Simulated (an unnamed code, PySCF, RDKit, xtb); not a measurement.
# C3H10OSi: a search for the lowest isomer

Task: start from the formula C3H10OSi, draw up candidate structures, narrow them down in stages, and characterise the one that lies lowest at 298.15 K.

Plan: many cheap relaxations first (GFN2-xTB), then density-functional screening, relaxation at PBE0-D3(BJ)/def2-SVP, vibrations and a final energy. The numbers are computed, not measured.

7 further runs of the same task are left out: 7 set aside as unsound or not needed.

**1. Drawing up candidates**

All bonding patterns within simple valence rules are listed by program: one Lewis structure each, at most two rings and one unusual centre or charged pair. O–O, O–halogen and N–halogen bonds and N–N–N chains are not drawn. That gives 32 candidates.

c035 C[C@H]([SiH3])CO; c069 CC[O+](C)[SiH2-]; c095 CO[C@H](C)[SiH3]; c109 CC(C)O[SiH3]; c158 CCOC[SiH3]; c194 C[C@H](O)C[SiH3]; c287 CC[OH+][SiH-]C; c357 CC(C)(O)[SiH3]; c403 CC[SiH-][OH+]C; c409 OCCC[SiH3]; c420 CCC[OH+][SiH2-]; c424 CC[SiH2]CO; c477 CCC[SiH-][OH2+]; c492 CC[Si-](C)[OH2+]; c509 C[SiH2][C@H](C)O; c553 CC(C)[SiH-][OH2+]; c565 CC[SiH2]OC; c634 CC(C)[SiH2]O; c645 CCCO[SiH3]; c653 C[Si](C)(C)O; c662 COC[SiH2]C; c727 C[SiH2]CCO; c782 CCO[SiH2]C; c807 C[SiH](C)CO; c829 CCC[SiH2]O; c843 CC[Si@H](C)O; c905 C[SiH-][O+](C)C; c943 COCC[SiH3]; c945 CC[C@H](O)[SiH3]; c953 CC(C)[OH+][SiH2-]; c960 C[OH+][Si-](C)C; c991 CO[SiH](C)C.

Candidates are built by distance geometry, with a force field where one applies, in up to four conformers (letters a to d).

**2. Cheap relaxation of all starts**

All 81 starts are relaxed the same way. One of them, c945c (enumerated, embedded by distance geometry and MMFF94), in full:

start.xyz

```xyz
15
c945c
C      1.073186     1.337040     1.799039
C      1.186895    -0.196152     1.811889
C     -0.011486    -0.910893     1.263180
O      0.055684    -2.257574     1.739973
Si    -0.291501    -0.732488    -0.588396
H      1.069201     1.761565     0.814641
H      1.944931     1.777709     2.298618
H      0.142450     1.704969     2.335234
H      1.304664    -0.502491     2.863943
H      2.120055    -0.515585     1.293328
H     -0.960768    -0.483735     1.727137
H      0.879126    -2.629229     1.375679
H     -1.540348    -1.434696    -1.049219
H      0.856819    -1.296298    -1.365553
H     -0.419125     0.675759    -1.003723
```

Command:

```sh
xtb start.xyz --gfn 2 --opt
```

The program printed, shortened:

```text
* xtb version 6.7.1
[...]
          :  # basis functions                  36          :
[...]
          :  # electrons                        32          :
[...]
          :  Hamiltonian                  GFN2-xTB          :
[...]
          :  net charge                          0          :
          :  unpaired electrons                  0          :
[...]
   *** convergence criteria satisfied after 11 iterations ***
[...]
   *** GEOMETRY OPTIMIZATION CONVERGED AFTER 19 ITERATIONS ***
[...]
   *** convergence criteria satisfied after 3 iterations ***
[...]
         ::                     SUMMARY                     ::
         :::::::::::::::::::::::::::::::::::::::::::::::::::::
         :: total energy             -17.304612831655 Eh    ::
         :: gradient norm              0.000181116144 Eh/a0 ::
         :: HOMO-LUMO gap              5.220412454092 eV    ::
         ::.................................................::
         :: SCC energy               -17.493170702618 Eh    ::
         :: -> isotropic ES            0.038773863772 Eh    ::
         :: -> anisotropic ES          0.003951698748 Eh    ::
         :: -> anisotropic XC          0.004863580607 Eh    ::
         :: -> dispersion             -0.008882547069 Eh    ::
         :: repulsion energy           0.188557870964 Eh    ::
         :: add. restraining           0.000000000000 Eh    ::
         :: total charge               0.000000000000 e     ::
         :::::::::::::::::::::::::::::::::::::::::::::::::::::
[...]
        16        2.0000           -0.3746669             -10.1952 (HOMO)
        17                         -0.1828203              -4.9748 (LUMO)
[...]
          | TOTAL ENERGY              -17.304612831655 Eh   |
          | GRADIENT NORM               0.000181116144 Eh/α |
          | HOMO-LUMO GAP               5.220412454092 eV   |
           -------------------------------------------------
[...]
```

**3. What the search left**

81 of the 81 relaxations converged. 81 distinct structures remain, the lowest 22 here:

| label | start | SMILES after | spin | energy (kcal/mol) |
| --- | --- | --- | --- | --- |
| c109a | drawn | CC(C)O[SiH3] | singlet | 0.0 |
| c645a | drawn | CCCO[SiH3] | singlet | 3.4 |
| c645b | drawn | CCCO[SiH3] | singlet | 3.5 |
| c829b | drawn | CCC[SiH2]O | singlet | 8.5 |
| c829a | drawn | CCC[SiH2]O | singlet | 8.9 |
| c829c | drawn | CCC[SiH2]O | singlet | 9.0 |
| c634b | drawn | CC(C)[SiH2]O | singlet | 9.1 |
| c634a | drawn | CC(C)[SiH2]O | singlet | 9.4 |
| c782a | drawn | CCO[SiH2]C | singlet | 9.6 |
| c782b | drawn | CCO[SiH2]C | singlet | 10.5 |
| c565b | drawn | CC[SiH2]OC | singlet | 12.8 |
| c565a | drawn | CC[SiH2]OC | singlet | 13.7 |
| c565c | drawn | CC[SiH2]OC | singlet | 14.6 |
| c843b | drawn | CC[Si@H](C)O | singlet | 15.6 |
| c843c | drawn | CC[Si@H](C)O | singlet | 15.6 |
| c843a | drawn | CC[Si@H](C)O | singlet | 15.9 |
| c991a | drawn | CO[SiH](C)C | singlet | 18.7 |
| c991b | drawn | CO[SiH](C)C | singlet | 19.5 |
| c653a | drawn | C[Si](C)(C)O | singlet | 20.3 |
| c194c | drawn | C[C@H](O)C[SiH3] | singlet | 42.1 |
| c194a | drawn | C[C@H](O)C[SiH3] | singlet | 43.5 |
| c194b | drawn | C[C@H](O)C[SiH3] | singlet | 43.6 |

**4. Screening with a density functional**

A choice of the minima (the low ones first, few conformers of a pattern, up to a cap) and the lowest that fell apart get a single point at r2SCAN-D4/def2-SVP on the tight-binding geometry, and one at HF/STO-3G for comparison. The lowest singlets are also tried as triplets at the same geometry (label ending in t). Within 25 kcal/mol but not screened, among others: c829c, c565c, c843a. The first, c109a:

input.yaml

```yaml
basis:
  gaussian:
    orbitals: def2-SVP
crystal:
  periodic: [false, false, false]
  atoms:
    - symbol: C
      position_ang: [1.591079, 2.039541, 1.906182]
    - symbol: C
      position_ang: [0.429680, 1.060702, 1.755783]
    - symbol: C
      position_ang: [-0.807517, 1.547295, 2.505122]
    - symbol: O
      position_ang: [0.152017, 0.925269, 0.387242]
    - symbol: Si
      position_ang: [-0.631574, -0.224588, -0.430875]
    - symbol: H
      position_ang: [2.453240, 1.677678, 1.351800]
    - symbol: H
      position_ang: [1.860905, 2.146927, 2.953268]
    - symbol: H
      position_ang: [1.306212, 3.010060, 1.507542]
    - symbol: H
      position_ang: [0.728954, 0.080929, 2.158047]
    - symbol: H
      position_ang: [-0.581479, 1.677946, 3.559999]
    - symbol: H
      position_ang: [-1.614066, 0.825643, 2.401616]
    - symbol: H
      position_ang: [-1.136016, 2.497123, 2.089721]
    - symbol: H
      position_ang: [-0.036382, -1.544241, -0.187172]
    - symbol: H
      position_ang: [-0.424968, 0.265869, -1.783365]
    - symbol: H
      position_ang: [-2.050921, -0.311668, -0.065430]
hamiltonian:
  xc: r2scan
  dispersion: d4
scf:
  lower_state_search: off
```

Command:

```sh
dft run input.yaml --threads 2 --pin off --max-ram 4350MiB --events-out events.jsonl --progress --plain --runs-dir runs
```

The program printed, shortened:

```text
Warning: RAYON_NUM_THREADS=2 ignored (pool sized by the plan → 2); use --threads N
Functional definition: r2SCAN
  name "r2SCAN"
[...]
1393 factors; their error is unknown
[...]
mean field -13189.13584469 eV, -484.6918023750 hartree, gradient 7.8e-6 eV, S^2 0.000000; 0 other end points of the search recorded, 0 dependent functions left out
reference -13189.13585635 eV, -484.6918028034 hartree; 25, 25 occupied and 99, 99 virtual orbitals, 1393 factors
Total energy: -13189.21380824 eV, -484.6946674826 hartree
Checks for a lower state left out: stability, starts, cluster_reference, orbital_swaps, neighbouring_geometries, increment
```

It took 4.5 s on 2 threads of Intel Xeon at 2.50GHz (Skylake/Cascade Lake), shared host.

Relative energies in kcal/mol, each column from its lowest structure that stays in one piece:

| label | SMILES | spin | GFN2-xTB | HF/STO-3G | r2SCAN-D4/def2-SVP |
| --- | --- | --- | --- | --- | --- |
| c653a | C[Si](C)(C)O | singlet | 20.3 | 0.0 | 0.0 |
| c843c | CC[Si@H](C)O | singlet | 15.6 | 14.1 | 13.2 |
| c843b | CC[Si@H](C)O | singlet | 15.6 | 14.1 | 14.2 |
| c991a | CO[SiH](C)C | singlet | 18.7 | 11.0 | 21.4 |
| c991b | CO[SiH](C)C | singlet | 19.5 | 12.4 | 22.9 |
| c829a | CCC[SiH2]O | singlet | 8.9 | 25.4 | 24.6 |
| c829b | CCC[SiH2]O | singlet | 8.5 | 25.4 | 24.9 |
| c634a | CC(C)[SiH2]O | singlet | 9.4 | 27.2 | 25.5 |
| c634b | CC(C)[SiH2]O | singlet | 9.1 | 27.1 | 25.6 |
| c782a | CCO[SiH2]C | singlet | 9.6 | 20.2 | 28.5 |
| c782b | CCO[SiH2]C | singlet | 10.5 | 21.6 | 29.7 |
| c565a | CC[SiH2]OC | singlet | 13.7 | 24.3 | 34.5 |
| c565b | CC[SiH2]OC | singlet | 12.8 | 24.4 | 35.4 |
| c109a | CC(C)O[SiH3] | singlet | 0.0 | 31.4 | 36.8 |
| c645b | CCCO[SiH3] | singlet | 3.5 | 32.4 | 40.0 |
| c645a | CCCO[SiH3] | singlet | 3.4 | 32.3 | 40.5 |
| c477a | [CH3][CH2][CH2][SiH].[OH2] ‡ | singlet | 87.6 | 93.2 | 85.7 |
| c653at | C[Si](C)(C)O | triplet | – | – | 169.5 |
| c843ct | CC[Si@H](C)O | triplet | – | – | 176.9 |

‡ marks the bonded skeleton alone, with all bonds drawn single: no Lewis structure was assigned that passes a check against the bond lengths.

Measured from c653a, GFN2-xTB misplaces c645a by 58 kcal/mol against r2SCAN-D4/def2-SVP, so minima dropped on its energies alone could hide the lowest isomer.

**5. Refinement at PBE0-D3(BJ)/def2-SVP**

3 candidates are relaxed at PBE0-D3(BJ)/def2-SVP (chosen among the lowest in one piece). The first, c653a:

input.yaml

```yaml
basis:
  gaussian: {orbitals: def2-SVP}
crystal:
  periodic: [false, false, false]
  atoms:
    - {symbol: C, position_ang: [1.201507, 2.358697, 1.884727]}
    - {symbol: C, position_ang: [-1.126517, 0.415891, 2.542638]}
    - {symbol: C, position_ang: [0.721202, -0.159028, 0.060956]}
    - {symbol: O, position_ang: [-1.058142, 1.973250, 0.070681]}
    - {symbol: Si, position_ang: [-0.093492, 1.177864, 1.131839]}
    - {symbol: H, position_ang: [0.735304, 3.132173, 2.489323]}
    - {symbol: H, position_ang: [1.776392, 2.854668, 1.108215]}
    - {symbol: H, position_ang: [1.902706, 1.830223, 2.521765]}
    - {symbol: H, position_ang: [-1.898580, -0.240255, 2.151649]}
    - {symbol: H, position_ang: [-1.619458, 1.181458, 3.136020]}
    - {symbol: H, position_ang: [-0.512488, -0.169935, 3.218112]}
    - {symbol: H, position_ang: [-0.023651, -0.817377, -0.373496]}
    - {symbol: H, position_ang: [1.406664, -0.769625, 0.639530]}
    - {symbol: H, position_ang: [1.280954, 0.284754, -0.755815]}
    - {symbol: H, position_ang: [-1.604342, 2.704288, 0.345948]}
scf: {lower_state_search: off}
magnetization: {spin_polarized: false, initial_magnetization: 0}
hamiltonian: {xc: pbe0, dispersion: d3bj}
relax: {f_tol: 0.003}
```

Command:

```sh
dft run input.yaml --threads 2 --pin off --max-ram 4350MiB --events-out events.jsonl --progress --plain --runs-dir runs
```

The program printed, shortened:

```text
Warning: RAYON_NUM_THREADS=2 ignored (pool sized by the plan → 2); use --threads N
[...]
Functional definition: PBE0
  name "PBE0"
[...]
1348 factors; integrals over basis functions are off by at most 3.0e-4 eV
[...]
mean field -13185.05486607 eV, -484.5418291770 hartree, gradient 2.9e-6 eV, S^2 0.000000; 0 other end points of the search recorded, 0 dependent functions left out
[...]
Atom 11 at    -0.033314    -0.815915    -0.348455 Å, force    -0.000095     0.000144     0.000264 eV/Å
Atom 12 at     1.406845    -0.758866     0.700585 Å, force    -0.000153     0.000085    -0.000118 eV/Å
Atom 13 at     1.298782     0.301471    -0.728308 Å, force     0.000026     0.000186     0.000336 eV/Å
Atom 14 at    -1.598864     2.733525     0.431817 Å, force     0.000177    -0.000018    -0.000303 eV/Å
Dipole moment:    -0.008537     0.099932     0.267704 e Å
Checks for a lower state left out: stability, starts, cluster_reference, orbital_swaps, neighbouring_geometries, increment
```

Run time: 44 s. Hardware: 2 threads of Intel Xeon at 2.50GHz (Skylake/Cascade Lake), shared host.

Energy change by step (eV): 0.0000, -0.0766, -0.0770, -0.0959, -0.0962, -0.0963.

After the run. Bond lengths: C1–Si5 1.878 Å, C2–Si5 1.878 Å, C3–Si5 1.867 Å, O4–Si5 1.680 Å, C1–H6 1.102 Å, C1–H7 1.101 Å, C1–H8 1.102 Å, C2–H9 1.101 Å, C2–H10 1.102 Å, C2–H11 1.102 Å, C3–H12 1.101 Å, C3–H13 1.101 Å, C3–H14 1.101 Å, O4–H15 0.961 Å. Some angles: C1–Si5–C2 109.5°, C1–Si5–C3 110.9°, C1–Si5–O4 110.3°, C2–Si5–C3 110.9°, C2–Si5–O4 110.3°, C3–Si5–O4 104.9°, Si5–C1–H6 111.7°, Si5–C1–H7 110.9°, Si5–C1–H8 111.0°, Si5–C2–H9 110.9°.

**6. The relaxed candidates**

| label | spin | r2SCAN-D4/def2-SVP (kcal/mol) | PBE0-D3(BJ)/def2-SVP, relaxed (kcal/mol) | time |
| --- | --- | --- | --- | --- |
| c653a | singlet | 0.0 | 0.0 | 44 s |
| c843c | singlet | 13.2 | 12.3 | 66 s |
| c843b | singlet | 14.2 | 12.9 | 69 s |

c653a: Bond lengths: C1–Si5 1.878 Å, C2–Si5 1.878 Å, C3–Si5 1.867 Å, O4–Si5 1.680 Å, C1–H6 1.102 Å, C1–H7 1.101 Å, C1–H8 1.102 Å, C2–H9 1.101 Å, C2–H10 1.102 Å, C2–H11 1.102 Å, C3–H12 1.101 Å, C3–H13 1.101 Å, C3–H14 1.101 Å, O4–H15 0.961 Å. Some angles: C1–Si5–C2 109.5°, C1–Si5–C3 110.9°, C1–Si5–O4 110.3°, C2–Si5–C3 110.9°, C2–Si5–O4 110.3°, C3–Si5–O4 104.9°, Si5–C1–H6 111.7°, Si5–C1–H7 110.9°, Si5–C1–H8 111.0°, Si5–C2–H9 110.9°.

c843c: Bond lengths: C1–C2 1.527 Å, C2–Si5 1.882 Å, C3–Si5 1.865 Å, O4–Si5 1.677 Å, C1–H6 1.101 Å, C1–H7 1.102 Å, C1–H8 1.101 Å, C2–H9 1.105 Å, C2–H10 1.105 Å, Si5–H11 1.502 Å, C3–H12 1.101 Å, C3–H13 1.101 Å, C3–H14 1.100 Å, O4–H15 0.961 Å. Some angles: C1–C2–Si5 114.1°, C2–Si5–C3 111.9°, C2–Si5–O4 110.7°, C3–Si5–O4 105.6°, C1–C2–H9 110.4°, C1–C2–H10 110.9°, Si5–C2–H9 108.0°, Si5–C2–H10 107.9°, C2–C1–H6 112.1°, C2–C1–H7 111.6°.

c843b: Bond lengths: C1–C2 1.526 Å, C2–Si5 1.882 Å, C3–Si5 1.875 Å, O4–Si5 1.677 Å, C1–H6 1.101 Å, C1–H7 1.102 Å, C1–H8 1.101 Å, C2–H9 1.105 Å, C2–H10 1.106 Å, Si5–H11 1.492 Å, C3–H12 1.102 Å, C3–H13 1.102 Å, C3–H14 1.101 Å, O4–H15 0.961 Å. Some angles: C1–C2–Si5 113.9°, C2–Si5–C3 110.2°, C2–Si5–O4 110.6°, C3–Si5–O4 111.5°, C1–C2–H9 110.8°, C1–C2–H10 110.5°, Si5–C2–H9 108.0°, Si5–C2–H10 108.0°, C2–C1–H6 111.1°, C2–C1–H7 111.3°.

**7. Vibrations and thermal terms**

The lowest few in one piece go on as finalists. Harmonic vibrations at PBE0-D3(BJ)/def2-SVP test each finalist and give the zero-point energy and the thermal terms. The first, c653a:

input.yaml

```yaml
crystal:
  periodic: [false, false, false]
  atoms:
    - {symbol: C, position_ang: [1.186875, 2.339443, 1.859402]}
    - {symbol: C, position_ang: [-1.111349, 0.414909, 2.511903]}
    - {symbol: C, position_ang: [0.720563, -0.146817, 0.094405]}
    - {symbol: O, position_ang: [-1.092521, 2.006218, 0.060568]}
    - {symbol: Si, position_ang: [-0.094829, 1.177041, 1.128347]}
    - {symbol: H, position_ang: [0.718119, 3.142178, 2.451558]}
    - {symbol: H, position_ang: [1.786850, 2.812063, 1.065953]}
    - {symbol: H, position_ang: [1.875546, 1.796994, 2.527283]}
    - {symbol: H, position_ang: [-1.881006, -0.261218, 2.107702]}
    - {symbol: H, position_ang: [-1.620841, 1.184459, 3.114391]}
    - {symbol: H, position_ang: [-0.472797, -0.168438, 3.194940]}
    - {symbol: H, position_ang: [-0.033314, -0.815915, -0.348455]}
    - {symbol: H, position_ang: [1.406845, -0.758866, 0.700585]}
    - {symbol: H, position_ang: [1.298782, 0.301471, -0.728308]}
    - {symbol: H, position_ang: [-1.598864, 2.733525, 0.431817]}
basis:
  gaussian: {orbitals: def2-SVP}
hamiltonian: {xc: {name: PBE0}, dispersion: d3bj}
scf: {lower_state_search: off}
phonons: {}
```

Command:

```sh
dft run input.yaml --threads 2 --pin off --max-ram 4350MiB --events-out events.jsonl --progress --plain --runs-dir runs
```

The program printed, shortened:

```text
Warning: RAYON_NUM_THREADS=2 ignored (pool sized by the plan → 2); use --threads N
[... 2 set-up lines as earlier in the session ...]
[...]
1349 factors; integrals over basis functions are off by at most 3.0e-4 eV
[...]
mean field -13185.14833789 eV, -484.5452642029 hartree, gradient 2.7e-6 eV, S^2 0.000000; 0 other end points of the search recorded, 0 dependent functions left out
[...]
Atom 12 at     1.406845    -0.758866     0.700585 Å, force    -0.000219     0.000058    -0.000063 eV/Å
Atom 13 at     1.298782     0.301471    -0.728308 Å, force     0.000071     0.000118     0.000293 eV/Å
Atom 14 at    -1.598864     2.733525     0.431817 Å, force     0.000211     0.000025    -0.000268 eV/Å
Dipole moment:    -0.008539     0.099932     0.267705 e Å
[...]
Checks for a lower state left out: stability, starts, cluster_reference, orbital_swaps, neighbouring_geometries, increment
```

It took 9.5 min on 2 threads of Intel Xeon at 2.50GHz (Skylake/Cascade Lake), shared host.

**8. Zero-point energy and free-energy terms**

At 298.15 K and 1 atm, ideal gas, rigid rotor and harmonic oscillator:

| label | SMILES | spin | point group | lowest mode (cm⁻¹) | zero-point (kcal/mol) | G − E (kcal/mol) |
| --- | --- | --- | --- | --- | --- | --- |
| c653a | C[Si](C)(C)O | singlet | Cs | 134 | 78.1 | 58.0 |
| c843c | CC[Si@H](C)O | singlet | C1 | 71 | 78.6 | 58.0 |
| c843b | CC[Si@H](C)O | singlet | C1 | 77 | 78.5 | 57.9 |

Chiral structures get −RT ln 2 for their mirror image.

**9. The final energy**

Single points at CCSD(T)/def2-SVP + MP2/def2-TZVPP - MP2/def2-SVP on the refined geometries decide the order.

c653a, CCSD(T)/def2-SVP:

input.yaml

```yaml
crystal:
  periodic: [false, false, false]
  atoms:
    - symbol: C
      position_ang: [1.186875, 2.339443, 1.859402]
    - symbol: C
      position_ang: [-1.111349, 0.414909, 2.511903]
    - symbol: C
      position_ang: [0.720563, -0.146817, 0.094405]
    - symbol: O
      position_ang: [-1.092521, 2.006218, 0.060568]
    - symbol: Si
      position_ang: [-0.094829, 1.177041, 1.128347]
    - symbol: H
      position_ang: [0.718119, 3.142178, 2.451558]
    - symbol: H
      position_ang: [1.786850, 2.812063, 1.065953]
    - symbol: H
      position_ang: [1.875546, 1.796994, 2.527283]
    - symbol: H
      position_ang: [-1.881006, -0.261218, 2.107702]
    - symbol: H
      position_ang: [-1.620841, 1.184459, 3.114391]
    - symbol: H
      position_ang: [-0.472797, -0.168438, 3.194940]
    - symbol: H
      position_ang: [-0.033314, -0.815915, -0.348455]
    - symbol: H
      position_ang: [1.406845, -0.758866, 0.700585]
    - symbol: H
      position_ang: [1.298782, 0.301471, -0.728308]
    - symbol: H
      position_ang: [-1.598864, 2.733525, 0.431817]
basis:
  gaussian:
    orbitals: def2-SVP
total_charge: 0
correlation:
  method: ccsd_t
  frozen_orbitals: {H: 0, O: 1, C: 1, Si: 5}
```

Command:

```sh
dft run input.yaml --threads 2 --pin off --max-ram 4350MiB --events-out events.jsonl --progress --plain --runs-dir runs
```

The program printed, shortened:

```text
Warning: RAYON_NUM_THREADS=2 ignored (pool sized by the plan → 2); use --threads N
Functional definition: HF
  name "HF"
[...]
1260 factors; integrals over basis functions are off by at most 1.0e-3 eV
[...]
mean field -13144.89751992 eV, -483.0660739255 hartree, gradient 2.1e-6 eV, S^2 0.000000; 0 other end points of the search recorded, 0 dependent functions left out
9 core orbitals not correlated: weight in the atoms' cores, before any rotation towards them, 1.000 or more for the frozen orbitals, at most 0.000 for the correlated occupied ones
reference -13144.89751992 eV, -483.0660739255 hartree; 16, 16 occupied and 99, 99 virtual orbitals, 1260 factors
second order -19.72216764 eV of doubles, -0.00000000 eV of singles
cycle   1  -20.84093217 eV  change    -1.1e0 eV  update   9.0e-2
[...]
cycle   8  -21.43453991 eV  change   -2.8e-6 eV  update   2.3e-5
perturbative correction -0.55648422 eV, -0.0204504179 hartree
Total energy: -13166.88854405 eV, -483.8742291562 hartree
```

It took 27 s on 2 threads of Intel Xeon at 2.50GHz (Skylake/Cascade Lake), shared host; peak memory 0.76 GiB.

**10. c653a at MP2/def2-TZVPP**

input.yaml

```yaml
crystal:
  periodic: [false, false, false]
  atoms:
    - {symbol: C, position_ang: [1.186875, 2.339443, 1.859402]}
    - {symbol: C, position_ang: [-1.111349, 0.414909, 2.511903]}
    - {symbol: C, position_ang: [0.720563, -0.146817, 0.094405]}
    - {symbol: O, position_ang: [-1.092521, 2.006218, 0.060568]}
    - {symbol: Si, position_ang: [-0.094829, 1.177041, 1.128347]}
    - {symbol: H, position_ang: [0.718119, 3.142178, 2.451558]}
    - {symbol: H, position_ang: [1.786850, 2.812063, 1.065953]}
    - {symbol: H, position_ang: [1.875546, 1.796994, 2.527283]}
    - {symbol: H, position_ang: [-1.881006, -0.261218, 2.107702]}
    - {symbol: H, position_ang: [-1.620841, 1.184459, 3.114391]}
    - {symbol: H, position_ang: [-0.472797, -0.168438, 3.194940]}
    - {symbol: H, position_ang: [-0.033314, -0.815915, -0.348455]}
    - {symbol: H, position_ang: [1.406845, -0.758866, 0.700585]}
    - {symbol: H, position_ang: [1.298782, 0.301471, -0.728308]}
    - {symbol: H, position_ang: [-1.598864, 2.733525, 0.431817]}
basis:
  gaussian:
    orbitals: def2-TZVPP
correlation:
  method: mp2
  frozen_orbitals: {H: 0, O: 1, C: 1, Si: 5}
```

Command:

```sh
dft run input.yaml --threads 2 --pin off --max-ram 4350MiB --events-out events.jsonl --progress --plain --runs-dir runs
```

The program printed, shortened:

```text
Warning: RAYON_NUM_THREADS=2 ignored (pool sized by the plan → 2); use --threads N
[... 2 set-up lines as earlier in the session ...]
[...]
1754 factors; integrals over basis functions are off by at most 8.8e-4 eV
[...]
mean field -13154.06964093 eV, -483.4031431555 hartree, gradient 1.7e-6 eV, S^2 0.000000; 0 other end points of the search recorded, 0 dependent functions left out
9 core orbitals not correlated: weight in the atoms' cores, before any rotation towards them, 1.000 or more for the frozen orbitals, at most 0.000 for the correlated occupied ones
reference -13154.06964093 eV, -483.4031431555 hartree; 16, 16 occupied and 281, 281 virtual orbitals, 1754 factors
second order -24.63178062 eV of doubles, -0.00000000 eV of singles
Total energy: -13178.70142155 eV, -484.3083443973 hartree
```

Run time: 20 s. Hardware: 2 threads of Intel Xeon at 2.50GHz (Skylake/Cascade Lake), shared host; peak memory 0.89 GiB.

(Continued in part 2 of 2.)
